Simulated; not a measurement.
# P2RuPb2: what a guessed cell relaxes into, part 2 of 2

The task: take a trial cell of P2RuPb2 to zero force and stress.

DFT PBE, scalar-relativistic, plane waves, PAW. The steps go on from the part before.

## Step 4: Spin check on a coarse mesh

The input, input.yaml:

```yaml
crystal:
  lattice:
    - [5.5760880187, 0.0, 0.0]
    - [0.0, 5.5760880187, 0.0]
    - [0.0, 0.0, 4.4486794064]
  atoms:
    - { symbol: P, position: [0.5, 0.5, 0.0] }
    - { symbol: P, position: [0.0, 0.0, 0.5] }
    - { symbol: Ru, position: [0.5, 0.5, 0.5], spin: 1.0 }
    - { symbol: Pb, position: [0.0, 0.5, 0.5] }
    - { symbol: Pb, position: [0.5, 0.0, 0.5] }
basis:
  ecutwfc: 420
kpoints:
  mp_grid: { grid: [4, 4, 4] }
hamiltonian:
  xc: pbe
scf:
  occupations: { method: gaussian, width: 0.1 }
  lower_state_search: "off"
output:
  forces: true
  stress: true
  eigenvalues: true
  populations: true
magnetization:
  spin_polarized: true
```

Run with:

```
$ dft run input.yaml --threads 1 --pin off --max-ram 2560MiB --backend cpu --events-out ev --progress --plain --runs-dir out
```

Output, cut to the lines that bear on the results:

```text
[...]
SCF converged after 19 iterations
Magnetization: -0.0000 μB (27.0000 up, 27.0000 down)
Absolute magnetization: 0.0000 μB (∫|ρ↑−ρ↓|, with the PAW one-centre terms)
Spin contamination: 0.0000 ħ² per cell (⟨S²⟩ above its minimum at these occupations)
Per-site moments (μB) at R_I (Å): [(2.5284031923659586e-7, 0.91754012757), (-2.19023533392344e-6, 1.150068153856875), (-1.8971299604293253e-6, 0.91754012757), (-6.658553171147436e-7, 1.150068153856875), (-6.658553168392572e-7, 1.150068153856875)]
Free energy (F): -31200.829548 eV
[...]
E sigma→0 (E₀):  -31200.821780 eV
Entropy (-TS):   -0.015536 eV (-3.107 meV/atom)
Fermi energy:    8.042123 eV
[...]
--- Forces (eV/Å), atoms counted from 1 ---
  atom   1  P      0.00000000     0.00000000     0.00000000
  atom   2  P     -0.00000000    -0.00000000     0.00000000
  atom   3  Ru     0.00000000     0.00000000     0.00000000
  atom   4  Pb     0.00000000    -0.00000000     0.00000000
  atom   5  Pb     0.00000000     0.00000000     0.00000000
[...]
--- Stress (GPa, compression-positive) ---
        0.055228       0.000000       0.000000
        0.000000       0.055228       0.000000
        0.000000       0.000000      -0.331260
  P = ⅓ Tr σ = -0.0736 GPa (-0.736 kbar)
--- Band table (eV; the first three rows and the last of 36) ---
[...]
--- Löwdin populations: 5 sites ---
  site symbol       q [e]    m [muB]
     0      P      5.0579     0.0000
     1      P      5.3254    -0.0000
     2     Ru     16.0307    -0.0000
     3     Pb     13.6766    -0.0000
     4     Pb     13.6766    -0.0000
  spilling = 0.004312 (of n_electrons = 54.000000)
```

Wall time 48 s (1 thread of Arm Neoverse N1, shared host); peak memory 0.46 GiB.

Per atom:

```tsv
atom	Löwdin electrons
P1	5.06
P2	5.33
Ru3	16.03
Pb4	13.68
Pb5	13.68
```

The Löwdin counts miss 0.23 of the 54 electrons, which the atomic orbitals do not span, so they are no charges.

The same cell is solved with trial moments on Ru. The largest site moment that stays is 0.00 μB and the cell's total 0.00 μB. The workflow keeps spin only above 0.25 μB on a site, so the next run goes without spin.

## Step 5: Final relaxation

The end of the coarse run is made exact in the group found at a tolerance of 0.06 Å and reduced to its primitive cell.

The input, input.yaml:

```yaml
crystal:
  lattice:
    - [5.5760880187, 0.0, 0.0]
    - [0.0, 5.5760880187, 0.0]
    - [0.0, 0.0, 4.4486794064]
  atoms:
    - { symbol: P, position: [0.5, 0.5, 0.0] }
    - { symbol: P, position: [0.0, 0.0, 0.5] }
    - { symbol: Ru, position: [0.5, 0.5, 0.5] }
    - { symbol: Pb, position: [0.0, 0.5, 0.5] }
    - { symbol: Pb, position: [0.5, 0.0, 0.5] }
basis:
  ecutwfc: 420
kpoints:
  mp_grid: { grid: [8, 8, 8] }
hamiltonian:
  xc: pbe
scf:
  occupations: { method: gaussian, width: 0.1 }
output:
  forces: true
  stress: true
  eigenvalues: true
  write_density: true
  write_potential: true
  elf: true
  volumetric_format: npy
relax:
  adjacent_minimum: "off"
  f_tol: 0.01
  max_steps: 80
  cell: { stress_tol: 0.05 }
```

Run with:

```
$ dft run input.yaml --threads 1 --pin off --max-ram 2560MiB --backend cpu --events-out ev --progress --plain --runs-dir out
```

Output, cut to the lines that bear on the results:

```text
Warning: RAYON_NUM_THREADS=1 ignored (pool sized by the plan → 1); use --threads N
[...]
Pseudopotentials: kind: paw
Pseudopotential: P, paw, valence charge 5, recommended cutoff 420 eV (normal), P.paw
Pseudopotential: Ru, paw, valence charge 16, recommended cutoff 420 eV (normal), Ru.paw
Pseudopotential: Pb, paw, valence charge 14, recommended cutoff 420 eV (normal), Pb.paw
Functional definition: PBE
[...]
Crystal: 5 atoms, lattice volume = 138.322 Å³
Basis set: ecut = 420 eV, 2707 PW (Γ), exchange–correlation on 80×80×60 points (8 copies of the dense FFT grid, shifted against one another)
Bands: 33, of which v1, the nominal top of the filled ones, is band 27 counted from 1 (26 counted from 0)
Symmetry: 16 space group operations
Space group: P4/mmm (ITA 123), of the structure as read, at distance tolerance 5.2e-5 Å
k-points: 75 of 512
[...]
--- Stress (GPa, compression-positive) ---
       -0.006747       0.000000       0.000000
        0.000000      -0.006747       0.000000
        0.000000       0.000000      -0.009489
  P = ⅓ Tr σ = -0.0077 GPa (-0.077 kbar)
--- Band table (eV; the first three rows and the last of 75) ---
[...]
--- Relaxed structure (3 steps of the walk, 3 accepted, 1 SCFs on fresh bases) ---
  F+E_penalty+E_count = -31200.74498990 eV   max|allowed force component| = 2.019e-29 eV/Å   (the final SCF, on the basis selected at the relaxed cell)
  cell:  # Å, volume = 137.8654 Å³
    - [5.562293553181, -1.0382692542015982e-34, 0.0]
    - [-1.0382692542015982e-34, 5.562293553181, 0.0]
    - [0.0, 0.0, 4.456024750521594]
  atoms:
    - { symbol: P, position: [0.5, 0.5, 0.0] }
    - { symbol: P, position: [3.076137519650882e-36, -2.698366245307791e-38, 0.49999999999999994] }
    - { symbol: Ru, position: [0.5, 0.5, 0.49999999999999994] }
    - { symbol: Pb, position: [-9.673642989428428e-36, 0.5, 0.49999999999999994] }
    - { symbol: Pb, position: [0.5, -2.118217502566615e-36, 0.49999999999999994] }
```

Wall time 3.3 min (1 thread of Arm Neoverse N1, shared host); peak memory 0.57 GiB.

Step by step:

```
step  energy from step 1 (eV/cell)  largest force component (eV/Å)  pressure (GPa)  volume (Å³)
   1                        0.0000                          0.0000           -0.18       138.32
   2                       -0.0007                          0.0000            0.24       137.33
   3                       -0.0011                          0.0000           -0.01       137.87
   4                       -0.0011                          0.0000           -0.01       137.87
```

Step 1 is the start. Step 4 repeats the geometry before it on a plane-wave basis chosen anew for that cell, so its energy need not be comparable with the rows above.

|  | before | after | change |
| --- | --- | --- | --- |
| a (Å) | 5.576 | 5.562 | -0.2 % |
| b (Å) | 5.576 | 5.562 | -0.2 % |
| c (Å) | 4.449 | 4.456 | +0.2 % |
| volume (Å³/atom) | 27.66 | 27.57 | -0.3 % |
| shortest distance (Å) | 2.224 | 2.228 | +0.2 % |
| space group (0.01 Å) | P4/mmm | P4/mmm | same |

Forces and stress were held to the start's 16 operations: a distortion of lower symmetry was not tested.

Density in a lattice plane of the grid's cell (edges 5.56 and 5.56 Å, at 0.500 of the third edge), which holds P and Ru and Pb.

Ten even steps from '0' (0.05 e/Å³) to '9' (10.04 e/Å³):
```
000000000136763100000000
000000000123332100000000
000000000001110000000000
000000000000000000000000
000000000000000000000000
000000000000000000000000
110000000001110000000001
332100000124542100000123
763100000258885200000136
984200001369996310000248
763100000258885200000136
332100000124542100000123
110000000001110000000001
000000000000000000000000
000000000000000000000000
000000000000000000000000
000000000001110000000000
000000000123332100000000
000000000136763100000000
000000000248984200000000
```
Columns run along the first of these edges and rows up along the second, over one cell in 24 and 20 even steps from the bottom left corner. Atoms in the plane (fractional): P at (0.00, 1.00), Ru at (0.50, 0.50), Pb at (1.00, 0.50), Pb at (0.50, 1.00).

ELF in the same plane.

Values, 12 rows by 12 columns:
```
0.29 0.64 0.70 0.34 0.35 0.26 0.09 0.26 0.35 0.34 0.70 0.64
0.78 0.70 0.42 0.19 0.29 0.37 0.38 0.37 0.29 0.19 0.42 0.70
0.40 0.34 0.19 0.12 0.23 0.32 0.33 0.32 0.23 0.12 0.19 0.34
0.37 0.35 0.29 0.23 0.27 0.32 0.32 0.32 0.27 0.23 0.29 0.35
0.10 0.26 0.37 0.32 0.32 0.66 0.62 0.66 0.32 0.32 0.37 0.26
0.00 0.09 0.38 0.33 0.32 0.62 0.20 0.62 0.32 0.33 0.38 0.09
0.10 0.26 0.37 0.32 0.32 0.66 0.62 0.66 0.32 0.32 0.37 0.26
0.37 0.35 0.29 0.23 0.27 0.32 0.32 0.32 0.27 0.23 0.29 0.35
0.40 0.34 0.19 0.12 0.23 0.32 0.33 0.32 0.23 0.12 0.19 0.34
0.78 0.70 0.42 0.19 0.29 0.37 0.38 0.37 0.29 0.19 0.42 0.70
0.29 0.64 0.70 0.34 0.35 0.26 0.09 0.26 0.35 0.34 0.70 0.64
0.02 0.29 0.78 0.40 0.37 0.10 0.00 0.10 0.37 0.40 0.78 0.29
```
Columns run along the first of these edges and rows up along the second, over one cell in 12 and 12 even steps from the bottom left corner. Atoms in the plane (fractional): P at (0.00, 1.00), Ru at (0.50, 0.50), Pb at (1.00, 0.50), Pb at (0.50, 1.00).

Both are smooth fields of the valence electrons: close to the nuclei they are not physical.

Outside the cores ELF peaks at 0.92 beside P, off the lines to its neighbours, 1.1 Å from P.

## Step 6: Changed: basis.precision f64, mp_grid.shift [0.5, 0.5, 0.5], eigensolver.kind davidson

The input, input.yaml:

```yaml
crystal:
  lattice:
    - [5.5622935532, 0.0, 0.0]
    - [0.0, 5.5622935532, 0.0]
    - [0.0, 0.0, 4.4560247505]
  atoms:
    - { symbol: P, position: [0.5, 0.5, 0.0] }
    - { symbol: P, position: [0.0, 0.0, 0.5] }
    - { symbol: Ru, position: [0.5, 0.5, 0.5] }
    - { symbol: Pb, position: [0.0, 0.5, 0.5] }
    - { symbol: Pb, position: [0.5, 0.0, 0.5] }
basis:
  ecutwfc: 420
  precision: f64
kpoints:
  mp_grid: { grid: [8, 8, 8], shift: [0.5, 0.5, 0.5] }
hamiltonian:
  xc: pbe
scf:
  occupations: { method: gaussian, width: 0.1 }
  eigensolver: { kind: davidson }
output:
  forces: true
  eigenvalues: true
  stress: true
```

Run with:

```
$ dft run input.yaml --threads 1 --pin off --max-ram 2560MiB --backend cpu --events-out ev --progress --plain --runs-dir out
```

Output, cut to the lines that bear on the results:

```text
Warning: RAYON_NUM_THREADS=1 ignored (pool sized by the plan → 1); use --threads N
[...]
Pseudopotentials: kind: paw
Pseudopotential: P, paw, valence charge 5, recommended cutoff 420 eV (normal), P.paw
Pseudopotential: Ru, paw, valence charge 16, recommended cutoff 420 eV (normal), Ru.paw
Pseudopotential: Pb, paw, valence charge 14, recommended cutoff 420 eV (normal), Pb.paw
Functional definition: PBE
[...]
Crystal: 5 atoms, lattice volume = 137.865 Å³
Basis set: ecut = 420 eV, 2691 PW (Γ), exchange–correlation on 80×80×60 points (8 copies of the dense FFT grid, shifted against one another)
Bands: 33, of which v1, the nominal top of the filled ones, is band 27 counted from 1 (26 counted from 0)
Symmetry: 16 space group operations
Space group: P4/mmm (ITA 123), of the structure as read, at distance tolerance 5.2e-5 Å
k-points: 40 of 512
[...]
SCF iter   1: F=—  HF=-31200.754294 eV  |F-HF|=—  |Δ(HF+E_count)|=         —  Δρ=6.01e-3  dr2=9.25e-2  ethr=1.77e-3  ⟨swp⟩=6.5  Hψ=5632  notcnv=0
[...]
SCF iter   8: F=-31200.740775 eV  HF=-31200.740775 eV  |F-HF|=1.74e-8  |Δ(HF+E_count)|=   6.07e-9  Δρ=2.88e-6  dr2=2.05e-8  ethr=2.28e-10  ⟨swp⟩=2.8  Hψ=2482  notcnv=0  defer=1
[...]
SCF converged after 8 iterations
Free energy (F): -31200.740775 eV
[...]
E sigma→0 (E₀):  -31200.730224 eV
Entropy (-TS):   -0.021101 eV (-4.220 meV/atom)
Fermi energy:    7.999589 eV
[...]
--- Forces (eV/Å), atoms counted from 1 ---
  atom   1  P      0.00000000     0.00000000     0.00000000
  atom   2  P      0.00000000     0.00000000     0.00000000
  atom   3  Ru     0.00000000     0.00000000     0.00000000
  atom   4  Pb     0.00000000     0.00000000     0.00000000
  atom   5  Pb    -0.00000000     0.00000000     0.00000000
[...]
--- Stress (GPa, compression-positive) ---
        0.154693       0.000000       0.000000
        0.000000       0.154693       0.000000
        0.000000       0.000000      -0.140587
  P = ⅓ Tr σ = 0.0563 GPa (0.563 kbar)
--- Band table (eV; the first three rows and the last of 40) ---
[...]
```

It took 27 s on 1 thread of Arm Neoverse N1, shared host; peak memory 0.43 GiB.

```tsv
run	ending	energy change	pressure (GPa)	gap (eV)	force (eV/Å)	cycles	time
step 5	converged	0	0.0	0.00	0.00	-	3.3 min
variant	converged	+0.8 meV/atom	0.1	0.00	0.00	8	27 s
```

Changing the arithmetic precision, k-point mesh and solver moves the energy by +0.8 meV/atom. Sampling errors of the energy have no fixed sign.

## Step 7: What came out

What follows sums up all 2 parts. Changes of volume or cell count from the first structure of part 1.

```
                              quantity                                                                      value
symmetry at the end (tolerance 0.05 Å)                                               space group P4/mmm (No. 123)
                     conventional cell  a = 5.562 Å, b = 5.562 Å, c = 4.456 Å, α = 90.00°, β = 90.00°, γ = 90.00°
                                volume                                                              27.57 Å³/atom
     energy over the elements, black P                                                              +0.43 eV/atom
                       gap on the mesh                                                               none (metal)
```

**Reading.** The space group P4/mmm (No. 123) is kept, and the volume per atom grows by 6.8 % from the first guess. The formation energy is positive, so the separate elements lie lower. No finished test with a distortion of lower symmetry is shown, so the end may be a saddle point. Spin-orbit coupling is left out for Pb. Other magnetic orders were not searched.
